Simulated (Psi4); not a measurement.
**SiCNF2 (SMILES N#C[Si](F)F) at UB3LYP/6-31G(d) (Cartesian functions)**

What is the vertical ionisation energy of SiCNF2 at UB3LYP/6-31G* (Cartesian functions)? 

The calculation is run with Psi4 1.11.

3 further runs of the same task are left out: 1 that didn't finish, 2 set aside as unsound or not needed.

## Step 1: The structure to begin with

SiCNF2 has 5 atoms, charge 0, and is taken as a doublet. SMILES: `N#C[Si](F)F`. Geometry: relaxed at PBE0-D4/def2-TZVP.

Bond lengths: N1–C2 1.152 Å, C2–Si3 1.842 Å, Si3–F4 1.580 Å, Si3–F5 1.580 Å. Angles: N1–C2–Si3 172.4°, C2–Si3–F4 107.6°, C2–Si3–F5 107.6°, F4–Si3–F5 108.8°.

## Step 2: Energy and gradient at UB3LYP/6-31G(d) (Cartesian functions)

The input, calc.dat:

```
memory 2200 mb

molecule geom {
  0 2
  N      1.426100    -1.103800     1.364300
  C      0.743000    -0.566400     0.607500
  Si    -0.192800     0.214100    -0.773500
  F     -1.655600    -0.382400    -0.757500
  F     -0.270900     1.764900    -0.482300
  symmetry c1
}

set {
  basis 6-31G*
  reference uks
  puream false
  e_convergence 1e-09
  d_convergence 1e-08
  scf_type pk
  dft_radial_points 99
  dft_spherical_points 590
  maxiter 100
}

result, w = gradient("b3lyp", return_wfn=True)
oeprop(w, "MAYER_INDICES", "LOWDIN_CHARGES", "MULLIKEN_CHARGES")
```

Run with:

```sh
$ psi4 -i calc.dat -o calc.out -n 1
```

calc.out:

```text
[...]
  Running in c1 symmetry.
[...]
  Nuclear repulsion =  200.026103011271232
[...]
  Multiplicity = 2
[...]
  Nalpha       = 23
  Nbeta        = 22
[...]
    Number of basis functions: 79
[...]
   @UKS iter   1:  -581.87135923855703   -5.22088e-01   8.65120e-03 ADIIS/DIIS
[...]
   @UKS iter  16:  -582.08104083126170   -1.02318e-12   5.49572e-09 DIIS
[...]
   @S^2 Observed:                7.514149431E-01
[...]
  @UKS Final Energy:  -582.08104083126170
   => Energetics <=
    Nuclear Repulsion Energy =            200.0261030112712319
    One-Electron Energy =               -1202.4028405949770786
    Two-Electron Energy =                 464.0655319166733648
    DFT Exchange-Correlation Energy =     -43.7698351642292351
    Empirical Dispersion Energy =           0.0000000000000000
    VV10 Nonlocal Energy =                  0.0000000000000000
    Total Energy =                       -582.0810408312617028
[...]
 Multipole Moments:
 ------------------------------------------------------------------------------------
     Multipole            Electronic (a.u.)      Nuclear  (a.u.)        Total (a.u.)
 ------------------------------------------------------------------------------------
 L = 1.  Multiply by 2.5417464519 to convert [e a0] to [Debye]
 Dipole X            :         -1.7478695            1.5428249           -0.2050446
 Dipole Y            :          1.3363970           -1.0932037            0.2431933
 Dipole Z            :         -1.6330528            0.7669656           -0.8660872
 Magnitude           :                                                    0.9226555
[...]
  -Total Gradient:
     Atom            X                  Y                   Z
    ------   -----------------  -----------------  -----------------
       1       -0.016999826970     0.013389623476    -0.018939504086
       2        0.015016775502    -0.011756970956     0.016152983661
       3       -0.011910605711     0.006975107400     0.005480419480
       4        0.013754714038     0.006283465228     0.000019377725
       5        0.000105948098    -0.014872456022    -0.002693650916
[...]
  Mulliken Charges: (a.u.)
   Center  Symbol    Alpha    Beta     Spin     Total
       1     N     3.66336  3.61372  0.04964 -0.27707
       2     C     2.99038  2.93983  0.05056  0.06979
       3    SI     6.96257  6.16406  0.79851  0.87338
       4     F     4.69184  4.64120  0.05065 -0.33304
       5     F     4.69185  4.64120  0.05065 -0.33304
   Total alpha = 23.00000, Total beta = 22.00000, Total charge =  0.00000
  Lowdin Charges: (a.u.)
   Center  Symbol    Alpha    Beta     Spin     Total
       1     N     3.54360  3.49186  0.05173 -0.03546
[...]
```

Run time: 14 s. Hardware: 1 thread of Intel Xeon 6975P-C (Granite Rapids), shared host; peak memory 0.79 GiB.

## Step 3: The singlet cation

The input, cf2nsi.dat:

```
memory 2200 MB

molecule {
  1 1
  N      1.426100    -1.103800     1.364300
  C      0.743000    -0.566400     0.607500
  Si    -0.192800     0.214100    -0.773500
  F     -1.655600    -0.382400    -0.757500
  F     -0.270900     1.764900    -0.482300
  symmetry c1
  no_reorient
  no_com
}

set basis 6-31G*
set puream false
set e_convergence 1e-09
set d_convergence 1e-08
set scf_type pk
set dft_radial_points 99
set dft_spherical_points 590

e_tot, wfn = gradient('b3lyp', return_wfn=True)
oeprop(wfn, 'LOWDIN_CHARGES', 'MAYER_INDICES', 'QUADRUPOLE', title='B3LYP')
```

Run with:

```sh
$ psi4 cf2nsi.dat cf2nsi.out -n 1
```

cf2nsi.out:

```text
[...]
  Running in c1 symmetry.
[...]
  Nuclear repulsion =  200.026103011271260
[...]
  Multiplicity = 1
[...]
  Nalpha       = 22
  Nbeta        = 22
[...]
    Number of basis functions: 79
[...]
   @RKS iter   1:  -581.48045046200423   -1.31180e-01   8.46721e-03 DIIS/ADIIS
[...]
   @RKS iter  14:  -581.70364238623802   -2.16005e-12   1.47006e-09 DIIS
[...]
    Orbital Energies [Eh]
    ---------------------
    Doubly Occupied:
       1A    -66.600949     2A    -25.011051     3A    -25.011048
       4A    -14.626301     5A    -10.492947     6A     -5.732009
       7A     -4.094873     8A     -4.090282     9A     -4.088648
      10A     -1.501058    11A     -1.482170    12A     -1.173684
      13A     -0.891502    14A     -0.798866    15A     -0.784449
      16A     -0.750334    17A     -0.722785    18A     -0.718343
      19A     -0.707054    20A     -0.617330    21A     -0.605357
      22A     -0.604944
[...]
  @RKS Final Energy:  -581.70364238623802
   => Energetics <=
    Nuclear Repulsion Energy =            200.0261030112712604
    One-Electron Energy =               -1190.1548904371372828
    Two-Electron Energy =                 451.8592984159386674
    DFT Exchange-Correlation Energy =     -43.4341533763107819
    Empirical Dispersion Energy =           0.0000000000000000
    VV10 Nonlocal Energy =                  0.0000000000000000
    Total Energy =                       -581.7036423862381298
[...]
  -Total Gradient:
     Atom            X                  Y                   Z
    ------   -----------------  -----------------  -----------------
       1       -0.020857675828     0.017256598531    -0.029710138095
       2        0.014467159462    -0.017274985041     0.061977809370
       3        0.037828190495    -0.013716461407    -0.083328895263
       4       -0.019795151332     0.000575532556     0.024735376977
       5       -0.011675534887     0.013177610803     0.026349256005
[...]
 Multipole Moments:
 ------------------------------------------------------------------------------------
     Multipole            Electronic (a.u.)      Nuclear  (a.u.)        Total (a.u.)
 ------------------------------------------------------------------------------------
 L = 1.  Multiply by 2.5417464519 to convert [e a0] to [Debye]
 Dipole X            :         10.7189585          -10.5767971            0.1421614
 Dipole Y            :         -8.0081827            8.1539793            0.1457965
 Dipole Z            :         14.6236988          -16.6146611           -1.9909623
 Magnitude           :                                                    2.0013489
 L = 2.  Multiply by 1.3450342976 to convert [e a0^2] to [Debye ang]
 Quadrupole XX       :       -176.4996631          154.9792561          -21.5204070
 Quadrupole XY       :         45.3389244          -45.4485989           -0.1096745
[...]
```

Wall time 9 s (1 thread of Intel Xeon 6975P-C (Granite Rapids), shared host); peak memory 0.79 GiB.

## Step 4: Outcome

At UB3LYP/6-31G* (Cartesian functions):

```
                                          quantity          value
                      doublet SiCNF2: total energy  -582.08104 Eh
                     doublet SiCNF2: dipole moment         2.35 D
doublet SiCNF2: HOMO energy (highest over α and β)       -7.44 eV
 doublet SiCNF2: LUMO energy (lowest over α and β)       -4.05 eV
                              doublet SiCNF2: ⟨S²⟩          0.751
          doublet SiCNF2: largest force on an atom     1.479 eV/Å
                      singlet cation: total energy  -581.70364 Eh
                       singlet cation: HOMO energy      -16.46 eV
                       singlet cation: LUMO energy      -12.90 eV
                     singlet cation: HOMO–LUMO gap        3.56 eV
          singlet cation: largest force on an atom     4.758 eV/Å
vertical ionisation energy (to the singlet cation)      10.270 eV
```

Removing an electron at fixed nuclei costs 10.27 eV (237 kcal/mol). The largest force (doublet SiCNF2) is 1.48 eV/Å: the shape isn't a stationary point for this species at this level. Only the singlet of the ionised species was computed; a triplet could lie lower.
